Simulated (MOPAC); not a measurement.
**A workflow on [CH7GeN2]− (SMILES [CH3][Ge-]([NH2])[NH2])**

Wanted: a series of 12 runs (PM7, PM6-DH2) of [CH7GeN2]−. 

The results are computed with MOPAC 23.2.5.

**1. The structure to begin with**

The species is [CH7GeN2]− (11 atoms), meant as a singlet with charge -1. SMILES: `[CH3][Ge-]([NH2])[NH2]`. Geometry: a GFN2-xTB relaxation, a rough one for these elements and not checked as a minimum. This is one conformer, not always the lowest.

Bond lengths: C1–Ge2 2.105 Å, Ge2–N3 1.971 Å, Ge2–N4 2.013 Å, C1–H5 1.097 Å, C1–H6 1.093 Å, C1–H7 1.093 Å, N3–H8 1.017 Å, N3–H9 1.016 Å, N4–H10 1.018 Å, N4–H11 1.017 Å. Some angles: C1–Ge2–N3 92.6°, C1–Ge2–N4 95.5°, N3–Ge2–N4 96.0°, Ge2–C1–H5 111.5°, Ge2–C1–H6 110.9°, Ge2–C1–H7 113.4°, Ge2–N3–H8 108.3°, Ge2–N3–H9 109.1°, Ge2–N4–H10 108.0°, Ge2–N4–H11 108.6°.

**2. Energy and forces at PM7 (run 1)**

ch7gen2.mop

```
pm7 pl 1scf charge=-1 gradients itry=3 aux(precision=9) threads=1
job CH7GeN2

C     0.000000  0    0.000000  0    0.000000  0   0   0   0
Ge    2.104522  1    0.000000  0    0.000000  0   1   0   0
N     1.970680  1   92.647340  1    0.000000  0   2   1   0
N     2.012955  1   96.040380  1  -95.857820  1   2   3   1
H     1.097153  1  111.464670  1 -171.488360  1   1   2   3
H     1.092809  1  106.687310  1  121.206320  1   1   5   2
H     1.093224  1  107.027500  1 -114.290460  1   1   6   5
H     1.016627  1  108.338060  1   69.948860  1   3   2   4
H     1.015520  1  104.659490  1  116.311330  1   3   8   2
H     1.017689  1  107.954470  1  168.194250  1   4   2   3
H     1.016961  1  104.487100  1  115.485160  1   4  10   2
```

Run with:

```
mopac ch7gen2.mop
```

ch7gen2.out:

```text
MOPAC v23.2.5
PM7 CALCULATION RESULTS

 *  PM7        - The PM7 Hamiltonian to be used
 *
 *
 *
 *                 CHARGE ON SYSTEM = -1
 *
 *
 *
 *  1SCF       - DO 1 SCF AND THEN STOP
 *  THREADS=1  - MULTI-THREADING NOT USED
 *  ITRY=      - DO A MAXIMUM OF     3 ITERATIONS FOR SCF
 *  AUX        - OUTPUT AUXILIARY INFORMATION
 *  GRADIENTS  - ALL GRADIENTS TO BE PRINTED
 *  PL         - MONITOR CONVERGENCE IN DENSITY MATRIX
pm7 pl 1scf charge=-1 gradients itry=3 aux(precision=9) threads=1
 job CH7GeN2

[... 40 lines left out ...]
     A FAILURE HAS OCCURRED, TREAT RESULTS WITH CAUTION!!
      ++++----**** FAILED TO ACHIEVE SCF. ****----++++
[... 3 lines left out ...]
 FOR SOME REASON THE SCF CALCULATION FAILED.
[... 2 lines left out ...]
 TRY TO FIND THE REASON FOR THE FAILURE BY USING 'PL'.
[... 3 lines left out ...]
 CLOSED-SHELL ORGANIC MOLECULES SHOULD HAVE GOOD SCF CONVERGENCE,
[... 12 lines left out ...]
          THE SCF CALCULATION FAILED.

          UNABLE TO ACHIEVE SELF-CONSISTENCE

 *                                                                            *
 *     Error and normal termination messages reported in this calculation     *
 *                                                                            *
 * THE SCF CALCULATION FAILED.                                                *
 * UNABLE TO ACHIEVE SELF-CONSISTENCE                                         *
 * JOB ENDED NORMALLY                                                         *
 *                                                                            *

 TOTAL JOB TIME:             0.02 SECONDS

 == MOPAC DONE ==
```

It took 0.04 s on 1 thread of Arm Neoverse N1, shared host.

The run stopped without converging.

**3. Energy and forces at PM7 (run 2)**

job.mop

```
gradients pl singlet charge=-1 1scf itry=6 pm7 aux(precision=9) threads=1
CH7GeN2 charge -1

C     0.000000  0    0.000000  0    0.000000  0   0   0   0
Ge    2.104522  1    0.000000  0    0.000000  0   1   0   0
N     1.970680  1   92.647340  1    0.000000  0   2   1   0
N     2.012955  1   96.040380  1  -95.857820  1   2   3   1
H     1.097153  1  111.464670  1 -171.488360  1   1   2   3
H     1.092809  1  106.687310  1  121.206320  1   1   5   2
H     1.093224  1  107.027500  1 -114.290460  1   1   6   5
H     1.016627  1  108.338060  1   69.948860  1   3   2   4
H     1.015520  1  104.659490  1  116.311330  1   3   8   2
H     1.017689  1  107.954470  1  168.194250  1   4   2   3
H     1.016961  1  104.487100  1  115.485160  1   4  10   2
```

Run with:

```
mopac job.mop
```

job.out:

```text
MOPAC v23.2.5
PM7 CALCULATION RESULTS

[... 14 lines left out ...]
 *  PL         - MONITOR CONVERGENCE IN DENSITY MATRIX
[... 48 lines left out ...]
     A FAILURE HAS OCCURRED, TREAT RESULTS WITH CAUTION!!
      ++++----**** FAILED TO ACHIEVE SCF. ****----++++
[... 3 lines left out ...]
 FOR SOME REASON THE SCF CALCULATION FAILED.
[... 2 lines left out ...]
 TRY TO FIND THE REASON FOR THE FAILURE BY USING 'PL'.
[... 3 lines left out ...]
 CLOSED-SHELL ORGANIC MOLECULES SHOULD HAVE GOOD SCF CONVERGENCE,
[... 12 lines left out ...]
          THE SCF CALCULATION FAILED.

          UNABLE TO ACHIEVE SELF-CONSISTENCE

 *                                                                            *
 *     Error and normal termination messages reported in this calculation     *
 *                                                                            *
 * THE SCF CALCULATION FAILED.                                                *
 * UNABLE TO ACHIEVE SELF-CONSISTENCE                                         *
 * JOB ENDED NORMALLY                                                         *
 *                                                                            *

 TOTAL JOB TIME:             0.02 SECONDS

 == MOPAC DONE ==
```

Wall time 0.04 s (1 thread of Arm Neoverse N1, shared host).

No converged result was reached.

Runs 3 to 11 aren't shown in full; the table further down has their settings and results.

**4. A geometry optimisation at PM6-DH2 (run 12)**

run.mop

```
PM6-DH2 CYCLES=400 GNORM=0.02 CHARGE=-1 EF DISP AUX(PRECISION=9) THREADS=1

[CH3][Ge-]([NH2])[NH2]
C     -0.831030 +1     1.258640 +1    -0.152940 +1
Ge     1.068630 +1     0.470020 +1     0.292460 +1
N      0.353490 +1    -0.692860 +1     1.713680 +1
N      1.043770 +1    -0.926850 +1    -1.156720 +1
H     -0.806430 +1     1.878000 +1    -1.058220 +1
H     -1.186380 +1     1.900590 +1     0.656910 +1
H     -1.593300 +1     0.491110 +1    -0.310990 +1
H      1.064060 +1    -1.379410 +1     1.952990 +1
H     -0.416500 +1    -1.239470 +1     1.340030 +1
H      1.202650 +1    -0.458830 +1    -2.046330 +1
H      0.101020 +1    -1.300930 +1    -1.230860 +1
```

Run with:

```
mopac run.mop
```

run.out:

```text
MOPAC v23.2.5
PM6-DH2 CALCULATION RESULTS
[...]
 *  GNORM      - EXIT WHEN GRADIENT NORM DROPS BELOW 0.020
[...]
           Empirical Formula: C H7 N2 Ge  =    11 atoms
      MOLECULAR POINT GROUP   :   C1
[...]
          *                 WARNING                   *
          *                                           *
[...]
          *              END OF WARNING               *
          *                                           *
[...]
 CYCLE:     1 TIME:   0.000 TIME LEFT:  2.00D  GRAD.:    67.211 HEAT: -10.69049
[...]
 CYCLE:    68 TIME:   0.008 TIME LEFT:  2.00D  GRAD.:     0.047 HEAT: -16.98435
[...]
     SCF FIELD WAS ACHIEVED
[...]
                              SUM =        -16.98435 KCAL/MOL = FINAL HEAT OF FORMATION
          TOTAL ENERGY            =       -658.12194 EV
          ELECTRONIC ENERGY       =      -2147.63729 EV
          CORE-CORE REPULSION     =       1489.51535 EV
          COSMO AREA              =        121.86 SQUARE ANGSTROMS
          COSMO VOLUME            =        113.07 CUBIC ANGSTROMS
          GRADIENT NORM           =          0.04655          =       0.01404 PER ATOM
          IONIZATION POTENTIAL    =          2.164403 EV
          HOMO LUMO ENERGIES (EV) =         -2.164  6.755
          NO. OF FILLED LEVELS    =         13
          MOLECULAR WEIGHT        =        119.6697         POINT GROUP:  C1
[...]
 DIPOLE           X         Y         Z       TOTAL
 POINT-CHG.     0.255     0.945    -0.431     1.070
 HYBRID        -2.868    -1.821    -1.654     3.778
 SUM           -2.613    -0.876    -2.085     3.456
[...]
 * JOB ENDED NORMALLY *
[...]
```

Run time: 0.2 s. Hardware: 1 thread of Arm Neoverse N1, shared host.

The path in brief:

| step | energy from the first frame kept (eV) | largest force (eV/Å) |
| --- | --- | --- |
| 0 | 0.0000 | 2.3797 |
| 3 | -0.1881 | 0.7544 |
| 6 | -0.2335 | 0.4705 |
| 9 | -0.2512 | 0.1576 |
| 12 | -0.2613 | 0.1199 |
| 15 | -0.2649 | 0.0571 |
| 18 | -0.2664 | 0.0614 |
| 21 | -0.2677 | 0.0396 |
| 24 | -0.2686 | 0.0394 |
| 27 | -0.2694 | 0.0259 |
| 30 | -0.2706 | 0.0529 |
| 33 | -0.2724 | 0.0260 |
| 36 | -0.2726 | 0.0074 |
| 39 | -0.2728 | 0.0169 |
| 42 | -0.2728 | 0.0124 |
| 45 | -0.2729 | 0.0029 |
| 48 | -0.2729 | 0.0031 |
| 51 | -0.2729 | 0.0104 |
| 54 | -0.2728 | 0.0155 |
| 57 | -0.2729 | 0.0011 |
| 60 | -0.2729 | 0.0030 |
| 63 | -0.2729 | 0.0021 |
| 66 | -0.2729 | 0.0009 |
| 67 | -0.2729 | 0.0009 |

After the run. Bond lengths: C1–Ge2 2.005 Å, Ge2–N3 1.884 Å, Ge2–N4 1.907 Å, C1–H5 1.084 Å, C1–H6 1.087 Å, C1–H7 1.083 Å, N3–H8 1.013 Å, N3–H9 1.011 Å, N4–H10 1.009 Å, N4–H11 1.008 Å. Some angles: C1–Ge2–N3 100.7°, C1–Ge2–N4 102.6°, N3–Ge2–N4 101.2°, Ge2–C1–H5 109.6°, Ge2–C1–H6 107.9°, Ge2–C1–H7 110.9°, Ge2–N3–H8 109.9°, Ge2–N3–H9 111.6°, Ge2–N4–H10 111.8°, Ge2–N4–H11 113.1°.

**5. Overview of the runs**

| run | level | SCF iteration cap | task | keywords | heat of formation (kcal/mol) | wall time |
| --- | --- | --- | --- | --- | --- | --- |
| 1 | PM7 | 3 | gradient | PL | not converged | 0.04 s |
| 2 | PM7 | 6 | gradient | PL | not converged | 0.04 s |
| 3 | PM7 | 10 | gradient | PL | not converged | 0.04 s |
| 4 | PM7 | 15 | gradient | PL | -15.21 | 0.04 s |
| 5 | PM7 | 25 | gradient | PL | -15.21 | 0.04 s |
| 6 | PM7 | 50 | gradient | PL | -15.21 | 0.04 s |
| 7 | PM7 | 100 | gradient | PL | -15.21 | 0.04 s |
| 8 | PM6-DH2 | – | optimise | DISP | -16.86 | 0.1 s |
| 9 | PM6-DH2 | – | optimise | DISP | -16.98 | 0.12 s |
| 10 | PM6-DH2 | – | optimise | DISP | -16.98 | 0.12 s |
| 11 | PM6-DH2 | – | optimise | DISP | -16.98 | 0.18 s |
| 12 | PM6-DH2 | – | optimise | DISP | -16.98 | 0.2 s |

Convergence of the heat of formation of singlet [CH7GeN2]− with the gnorm, against the last point:

| gnorm | from the last (mEh) | wall time |
| --- | --- | --- |
| 2 kcal/mol/Å | +0.192 | 0.1 s |
| 1 kcal/mol/Å | +0.012 | 0.12 s |
| 0.5 kcal/mol/Å | +0.011 | 0.12 s |
| 0.1 kcal/mol/Å | +0.000 | 0.18 s |
| 0.02 kcal/mol/Å | +0.000 | 0.2 s |

Convergence of the HOMO energy of singlet [CH7GeN2]− with the gnorm, against the last point:

| gnorm | from the last (eV) | wall time |
| --- | --- | --- |
| 2 kcal/mol/Å | -0.0260 | 0.1 s |
| 1 kcal/mol/Å | +0.0000 | 0.12 s |
| 0.5 kcal/mol/Å | +0.0010 | 0.12 s |
| 0.1 kcal/mol/Å | +0.0000 | 0.18 s |
| 0.02 kcal/mol/Å | +0.0000 | 0.2 s |

**6. Summary of results**

```
                                quantity           value
run 12, PM6-DH2: total energy at the end    -24.18554 Eh
            run 12, PM6-DH2: HOMO energy        -2.16 eV
            run 12, PM6-DH2: LUMO energy         6.75 eV
          run 12, PM6-DH2: HOMO–LUMO gap         8.92 eV
      run 12, PM6-DH2: dispersion energy    -2.67 kJ/mol
      run 12, PM6-DH2: heat of formation  -17.0 kcal/mol
```

For the heat of formation of singlet [CH7GeN2]− to stay within 0.1 mEh of the last point, 1 kcal/mol/Å is the least that serves (0.12 s against 0.2 s). For the HOMO energy of singlet [CH7GeN2]− to stay within 0.02 eV of the last point, 1 kcal/mol/Å is the least that serves (0.12 s against 0.2 s). For the HOMO energy of singlet [CH7GeN2]− to stay within 0.005 eV of the last point, 1 kcal/mol/Å is the least that serves (0.12 s against 0.2 s). All runs together took 1 s, the longest 0.2 s. 3 of the 12 runs gave no usable result.
